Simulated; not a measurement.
# MgRh: the cost of one run

Computed with an electronic-structure code (DFT PBEsol, scalar-relativistic, plane waves, PAW, unless a step's input says otherwise).

## Step 1: Starting point

Symmetry: Pm-3m, No. 221, cubic system. Conventional cell: a = 3.099 Å, b = 3.099 Å, c = 3.099 Å, α = 90.00°, β = 90.00°, γ = 90.00°. Mg (site symmetry m-3m) is surrounded by 8 Rh at 2.68 Å. Rh (site symmetry m-3m) has 8 Mg at 2.68 Å in its first shell of neighbours.

Coordinates:

```
Mg Rh
1.0
     3.09920    0.00000    0.00000
     0.00000    3.09920    0.00000
     0.00000    0.00000    3.09920
Mg Rh
1 1
Cartesian
  0.0000 0.0000 0.0000
  1.5496 1.5496 1.5496
```

The cell is taken as given, not relaxed at this level.

## Step 2: The reference cell

Reference values: F = -8251.5614 eV; pressure -1.93 GPa; largest force 0.000 eV/Å; gap on the mesh none (metal). It was computed beforehand with the settings of the runs below.

## Step 3: Next: one atom moved over a plane

Atom 2 (Rh) is moved by p along (1.000, 0.000, 0.000) and q along (0.000, 1.000, 0.000) (Å), all else fixed; its images in the other cells move with it. Points alike by symmetry are run once.

## Step 4: p = -0.200, q = -0.200

Input file input.yaml:

```yaml
crystal:
  lattice:
    - [3.0992, 0.0, 0.0]
    - [0.0, 3.0992, 0.0]
    - [0.0, 0.0, 3.0992]
  atoms:
    - { symbol: Mg, position: [0.0, 0.0, 0.0] }
    - { symbol: Rh, position: [0.4354672173, 0.4354672173, 0.5] }
basis:
  ecutwfc: 420
kpoints:
  mp_grid: { grid: [16, 16, 16] }
hamiltonian:
  xc: pbesol
scf:
  occupations: { method: gaussian, width: 0.15 }
output:
  forces: true
  stress: true
  eigenvalues: true
```

Command:

```
$ dft run input.yaml --threads 1 --pin off --max-ram 2560MiB --backend cpu --events-out ev --progress --plain --runs-dir out
```

Q: Estimate wall time and peak memory on 1 thread of Arm Neoverse V1, shared host.

About 28 s, with a peak of 0.6 GiB.
